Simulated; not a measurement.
# W7NO24: the cost of one run

Program: an electronic-structure code. Level of theory: DFT, PBE, plane-wave PAW, default files, scalar-relativistic, as far as a step names no other. These are calculated values, not measurements.

## (1) The system as given

It takes space group P1 (No. 1, triclinic). Conventional cell: a = 7.434 Å, b = 7.434 Å, c = 9.230 Å, α = 66.75°, β = 66.75°, γ = 88.93°. N (site symmetry 1) is surrounded by 5 O at 1.77 to 2.00 Å. W (site symmetry 1) has 6 O at 1.77 to 2.15 Å as nearest neighbours. Only part of the 32 independent sites is listed.

As a file:

```
CELL_PARAMETERS angstrom
-0.20166 5.20732 7.69055
5.10418 0.00000 7.69055
5.30584 5.20732 0.00000
ATOMIC_POSITIONS crystal
N 0.11963 0.59713 0.14870
W 0.61963 0.09713 0.64870
W 0.64870 0.13454 0.11963
W 0.14870 0.63454 0.61963
W 0.38037 0.90287 0.35130
W 0.88037 0.40287 0.85130
W 0.85130 0.36546 0.38037
W 0.35130 0.86546 0.88037
O 0.89568 0.32033 0.13896
O 0.39568 0.82033 0.63896
O 0.21864 0.78742 0.46426
O 0.71864 0.28742 0.96426
O 0.60432 0.17967 0.36104
O 0.10432 0.67967 0.86104
O 0.39390 0.38987 0.64338
O 0.89390 0.88987 0.14338
O 0.53574 0.97032 0.28136
O 0.03574 0.47032 0.78136
O 0.10610 0.11013 0.85662
O 0.60610 0.61013 0.35662
O 0.36104 0.35497 0.10432
O 0.86104 0.85497 0.60432
O 0.14338 0.57285 0.39390
O 0.64338 0.07285 0.89390
O 0.35662 0.92715 0.10610
O 0.85662 0.42715 0.60610
O 0.13896 0.14503 0.39568
O 0.63896 0.64503 0.89568
O 0.28136 0.71258 0.03574
O 0.78136 0.21258 0.53574
O 0.96426 0.52968 0.21864
O 0.46426 0.02968 0.71864
```

Atom 1 of the input is the impurity.

## (2) Single point at the given positions

File input.yaml:

```yaml
crystal:
  lattice:
    - [-0.2016576337, 5.20732218, 7.6905453928]
    - [5.1041819354, 0.0, 7.6905453928]
    - [5.3058395691, 5.20732218, 0.0]
  atoms:
    - { symbol: "N", position: [0.11962616, 0.59713277, 0.14870254] }
    - { symbol: W, position: [0.61962616, 0.09713277, 0.64870254] }
    - { symbol: W, position: [0.64870254, 0.13453853, 0.11962616] }
    - { symbol: W, position: [0.14870254, 0.63453853, 0.61962616] }
    - { symbol: W, position: [0.38037384, 0.90286723, 0.35129746] }
    - { symbol: W, position: [0.88037384, 0.40286723, 0.85129746] }
    - { symbol: W, position: [0.85129746, 0.36546147, 0.38037384] }
    - { symbol: W, position: [0.35129746, 0.86546147, 0.88037384] }
    - { symbol: O, position: [0.895682495, 0.320330875, 0.138955205] }
    - { symbol: O, position: [0.395682495, 0.820330875, 0.638955205] }
    - { symbol: O, position: [0.21864152, 0.78742343, 0.46425694] }
    - { symbol: O, position: [0.71864152, 0.28742343, 0.96425694] }
    - { symbol: O, position: [0.604317505, 0.179669125, 0.361044795] }
    - { symbol: O, position: [0.104317505, 0.679669125, 0.861044795] }
    - { symbol: O, position: [0.393903, 0.38986884, 0.64338033] }
    - { symbol: O, position: [0.893903, 0.88986884, 0.14338033] }
    - { symbol: O, position: [0.53574306, 0.97032189, 0.28135848] }
    - { symbol: O, position: [0.03574306, 0.47032189, 0.78135848] }
    - { symbol: O, position: [0.106097, 0.11013116, 0.85661967] }
    - { symbol: O, position: [0.606097, 0.61013116, 0.35661967] }
    - { symbol: O, position: [0.361044795, 0.354968575, 0.104317505] }
    - { symbol: O, position: [0.861044795, 0.854968575, 0.604317505] }
    - { symbol: O, position: [0.14338033, 0.57284783, 0.393903] }
    - { symbol: O, position: [0.64338033, 0.07284783, 0.893903] }
    - { symbol: O, position: [0.35661967, 0.92715217, 0.106097] }
    - { symbol: O, position: [0.85661967, 0.42715217, 0.606097] }
    - { symbol: O, position: [0.138955205, 0.145031425, 0.395682495] }
    - { symbol: O, position: [0.638955205, 0.645031425, 0.895682495] }
    - { symbol: O, position: [0.28135848, 0.71257657, 0.03574306] }
    - { symbol: O, position: [0.78135848, 0.21257657, 0.53574306] }
    - { symbol: O, position: [0.96425694, 0.52967811, 0.21864152] }
    - { symbol: O, position: [0.46425694, 0.02967811, 0.71864152] }
total_charge: -1
kpoints:
  mp_grid: { grid: [3, 3, 3] }
scf:
  occupations: { method: fermi_dirac, width: 0.01 }
hamiltonian:
  xc: pbe
  pseudopotentials: { kind: paw }
output:
  forces: true
  stress: true
  populations: true
  efg:
    quadrupole_moments_barn: { "N": 0.02044, O: -0.02558 }
    contact_densities: true
```

Launch:

```console
$ dft run input.yaml --threads 1 --pin off --max-ram 3072MiB --backend cpu --events-out ev --progress --plain --runs-dir out
```

What time and memory should one allow on 1 thread of Intel Xeon 6975P-C (Granite Rapids), shared host?

About 2.3 min, with a peak of 1.2 GiB.
